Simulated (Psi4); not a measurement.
# InSiH3ClO (SMILES [SiH3][O][In][Cl]): UHF/STO-3G

Aim: the vertical doublet–quartet gap of InSiH3ClO at UHF/STO-3G, from 2 runs. 

Program for the calculation: Psi4 1.11.

2 further runs of the same task are left out: 2 set aside as unsound or not needed. Runs told in other sessions of the task aren't counted.

### 1 The molecule

InSiH3ClO has 7 atoms, charge 0, and is taken as a doublet. SMILES: `[SiH3][O][In][Cl]`. Geometry: relaxed at PBE0-D4/def2-TZVP. This is one conformer, not always the lowest.

Bond lengths: Si1–O2 1.634 Å, O2–In3 1.993 Å, In3–Cl4 2.351 Å, Si1–H5 1.491 Å, Si1–H6 1.486 Å, Si1–H7 1.491 Å. Angles: Si1–O2–In3 137.3°, O2–In3–Cl4 115.6°, O2–Si1–H5 111.6°, O2–Si1–H6 108.5°, O2–Si1–H7 111.6°, H5–Si1–H6 108.8°, H5–Si1–H7 107.5°, H6–Si1–H7 108.8°.

### 2 Energy and gradient at UHF/STO-3G

File job.inp:

```
memory 2200 mb

molecule {
  0 2
  Si     0.016600     1.144600     0.460800
  O      0.203700    -0.441600     0.114500
  In    -0.437600    -1.723300    -1.270600
  Cl     0.330700    -3.933200    -1.041200
  H      0.496200     2.009500    -0.655300
  H      0.803700     1.457800     1.681900
  H     -1.413400     1.486100     0.709900
  symmetry c1
}

set basis STO-3G
set reference uhf
set puream true
set e_convergence 1e-09
set d_convergence 1e-08
set scf_type pk
set maxiter 100

e_tot, wfn = gradient('hf', return_wfn=True)
oeprop(wfn, 'QUADRUPOLE', 'MULLIKEN_CHARGES', 'DIPOLE')
```

Started as:

```console
$ psi4 -n 1 job.inp job.out
```

job.out:

```text
[...]
  Running in c1 symmetry.
[...]
  Nuclear repulsion =  522.610656348435214
[...]
  Multiplicity = 2
[...]
  Nalpha       = 46
  Nbeta        = 45
[...]
    Number of basis functions: 53
[...]
   @UHF iter   1: -6498.34263546500551   -4.34956e+00   1.11404e-02 ADIIS/DIIS
[...]
   @UHF iter  15: -6498.74388550878939   -1.09139e-11   5.07091e-09 DIIS
[...]
   @S^2 Observed:                7.627137771E-01
[...]
    Orbital Energies [Eh]
    ---------------------
    Alpha Occupied:
       1A   -986.874943     2A   -146.012205     3A   -138.023116
       4A   -138.022638     5A   -138.022066     6A   -103.551826
       7A    -67.995920     8A    -27.704339     9A    -24.722398
      10A    -24.720259    11A    -24.718301    12A    -20.107189
      13A    -16.588642    14A    -16.588371    15A    -16.587102
      16A    -16.584792    17A    -16.584114    18A    -10.250372
      19A     -7.694454    20A     -7.689176    21A     -7.689153
      22A     -5.976130    23A     -4.259372    24A     -4.001945
      25A     -4.001370    26A     -4.001335    27A     -3.078070
      28A     -3.072429    29A     -3.067218    30A     -1.176075
      31A     -0.932511    32A     -0.665213    33A     -0.573074
      34A     -0.570516    35A     -0.568542    36A     -0.567392
[...]
  @UHF Final Energy: -6498.74388550878939
   => Energetics <=
    Nuclear Repulsion Energy =            522.6106563484352137
    One-Electron Energy =              -10048.9939318969518354
    Two-Electron Energy =                3027.6393900397270045
    Total Energy =                      -6498.7438855087893899
  UHF NO Occupations:
  HONO-2 :   44  A 1.9995698
  HONO-1 :   45  A 1.9945380
  HONO-0 :   46  A 1.0000000
  LUNO+0 :   47  A 0.0054620
  LUNO+1 :   48  A 0.0004302
[...]
  -Total Gradient:
     Atom            X                  Y                   Z
    ------   -----------------  -----------------  -----------------
       1        0.007277634778    -0.036950790245    -0.003970017662
       2        0.011945657020     0.052720884850     0.036836221537
       3       -0.019100789119    -0.028401318946    -0.037526945563
       4        0.003670040015    -0.017512188204    -0.001558027475
       5        0.010434839236     0.018033003601    -0.024831518850
       6        0.017084235403     0.005540599777     0.026025496595
       7       -0.031311617002     0.006569809616     0.005024791540
[...]
 Multipole Moments:
 ------------------------------------------------------------------------------------
     Multipole            Electronic (a.u.)      Nuclear  (a.u.)        Total (a.u.)
 ------------------------------------------------------------------------------------
 L = 1.  Multiply by 2.5417464519 to convert [e a0] to [Debye]
 Dipole X            :         -4.8811369            4.0761108           -0.8050261
 Dipole Y            :        -12.7353799           13.9839600            1.2485801
 Dipole Z            :        -11.6924160           11.0447017           -0.6477143
 Magnitude           :                                                    1.6206644
 L = 2.  Multiply by 1.3450342976 to convert [e a0^2] to [Debye ang]
 Quadrupole XX       :        -81.0364596           44.0779458          -36.9585138
 Quadrupole XY       :         23.9434210          -21.6771703            2.2662507
[...]
  Mulliken Charges: (a.u.)
   Center  Symbol    Alpha    Beta     Spin     Total
       1    SI     6.58620  6.60165 -0.01545  0.81215
       2     O     4.37840  4.20232  0.17608 -0.58072
       3    IN    24.47492 23.70969  0.76523  0.81539
       4    CL     8.78638  8.71290  0.07348 -0.49928
       5     H     0.59224  0.59536 -0.00312 -0.18760
       6     H     0.58961  0.58270  0.00691 -0.17231
       7     H     0.59225  0.59538 -0.00313 -0.18763
   Total alpha = 46.00000, Total beta = 45.00000, Total charge =  0.00000
    Psi4 run time: 0:00:01.80
```

Wall time 2.5 s (1 thread of Intel Xeon 6975P-C (Granite Rapids), shared host); peak memory 0.19 GiB.

### 3 The quartet: a single-point energy at UHF/STO-3G

File clh3inosi.xyz:

```xyz
7
ClH3InOSi
Si     0.016600     1.144600     0.460800
O      0.203700    -0.441600     0.114500
In    -0.437600    -1.723300    -1.270600
Cl     0.330700    -3.933200    -1.041200
H      0.496200     2.009500    -0.655300
H      0.803700     1.457800     1.681900
H     -1.413400     1.486100     0.709900
```

File run.py:

```python
import psi4

psi4.set_memory(2200000000)
psi4.set_num_threads(1)
psi4.set_output_file('run.log', False)

with open('clh3inosi.xyz') as f:
    atoms = ''.join(f.readlines()[2:])
mol = psi4.geometry('0 4\n' + atoms + 'symmetry c1\nno_reorient\nno_com')

psi4.set_options({
    'basis': 'STO-3G',
    'reference': 'uhf',
    'puream': True,
    'e_convergence': 1e-09,
    'd_convergence': 1e-08,
    'scf_type': 'pk',
    'maxiter': 100,
})

result, w = psi4.energy("hf", return_wfn=True)
psi4.oeprop(w, "QUADRUPOLE", "LOWDIN_CHARGES", "MULLIKEN_CHARGES")
print('E =', round(result, 9))
```

Started as:

```console
$ python run.py
```

run.log, shortened:

```text
[...]
  Running in c1 symmetry.
[...]
  Nuclear repulsion =  522.610656348435214
[...]
  Multiplicity = 4
[...]
  Nalpha       = 47
  Nbeta        = 44
[...]
    Number of basis functions: 53
[...]
   @UHF iter   1: -6497.89606995937629   -3.90300e+00   1.20125e-02 ADIIS/DIIS
[...]
   @UHF iter  82: -6498.48228667197782   -9.09495e-13   8.82087e-09 DIIS
[...]
   @S^2 Observed:                3.772961143E+00
[...]
  @UHF Final Energy: -6498.48228667197782
   => Energetics <=
    Nuclear Repulsion Energy =            522.6106563484352137
    One-Electron Energy =              -10047.7599782398356183
    Two-Electron Energy =                3026.6670352194223597
    Total Energy =                      -6498.4822866719778176
  UHF NO Occupations:
  HONO-2 :   45  A 1.0000000
  HONO-1 :   46  A 1.0000000
  HONO-0 :   47  A 1.0000000
  LUNO+0 :   48  A 0.0098533
  LUNO+1 :   49  A 0.0011736
[...]
 Multipole Moments:
 ------------------------------------------------------------------------------------
     Multipole            Electronic (a.u.)      Nuclear  (a.u.)        Total (a.u.)
 ------------------------------------------------------------------------------------
 L = 1.  Multiply by 2.5417464519 to convert [e a0] to [Debye]
 Dipole X            :         26.3526957          -26.5922260           -0.2395304
 Dipole Y            :        253.5689468         -252.9608179            0.6081289
 Dipole Z            :        133.7968525         -133.8986233           -0.1017708
 Magnitude           :                                                    0.6614778
 L = 2.  Multiply by 1.3450342976 to convert [e a0^2] to [Debye ang]
 Quadrupole XX       :        -90.4012531           51.6662074          -38.7350456
 Quadrupole XY       :        -50.7197582           51.6172371            0.8974789
[...]
  Mulliken Charges: (a.u.)
   Center  Symbol    Alpha    Beta     Spin     Total
       1    SI     6.59548  6.54472  0.05076  0.85980
       2     O     4.48416  4.04060  0.44356 -0.52476
       3    IN    25.26872 23.37939  1.88934  0.35189
       4    CL     8.89660  8.29714  0.59946 -0.19374
       5     H     0.58479  0.58232  0.00247 -0.16711
       6     H     0.58546  0.57350  0.01195 -0.15896
       7     H     0.58479  0.58233  0.00246 -0.16712
   Total alpha = 47.00000, Total beta = 44.00000, Total charge =  0.00000
  Lowdin Charges: (a.u.)
[...]
```

The script printed:

```text
E = -6498.482286672
```

It took 2.1 s on 1 thread of Intel Xeon 6975P-C (Granite Rapids), shared host; peak memory 0.19 GiB.

### 4 What came out

At UHF/STO-3G:

| quantity | value |
| --- | --- |
| doublet: total energy | -6498.74389 Eh |
| doublet: dipole moment | 4.12 D |
| doublet: HOMO energy (highest over α and β) | -5.74 eV |
| doublet: LUMO energy (lowest over α and β) | 3.96 eV |
| doublet: ⟨S²⟩ | 0.763 |
| doublet: largest force on an atom | 3.364 eV/Å |
| quartet: total energy | -6498.48229 Eh |
| quartet: dipole moment | 1.68 D |
| quartet: HOMO energy (highest over α and β) | -2.06 eV |
| quartet: LUMO energy (lowest over α and β) | -1.82 eV |
| quartet: ⟨S²⟩ | 3.773 |
| vertical energy of the quartet above the doublet | 7.118 eV |

What this shows: At this shape the quartet lies 7.12 eV (687 kJ/mol) above the doublet. The largest force (doublet) is 3.36 eV/Å: too large for a shape near rest; a basis without polarisation functions on a geometry from another level can give that. In a minimal basis such a difference can be off by several eV, whatever the method. Relativity is left out (doublet) although the molecule holds a heavy atom. Mulliken charges (quartet) run from -0.52 on O2 to +0.86 on Si1. Relativity is left out (quartet) although the molecule holds a heavy atom.
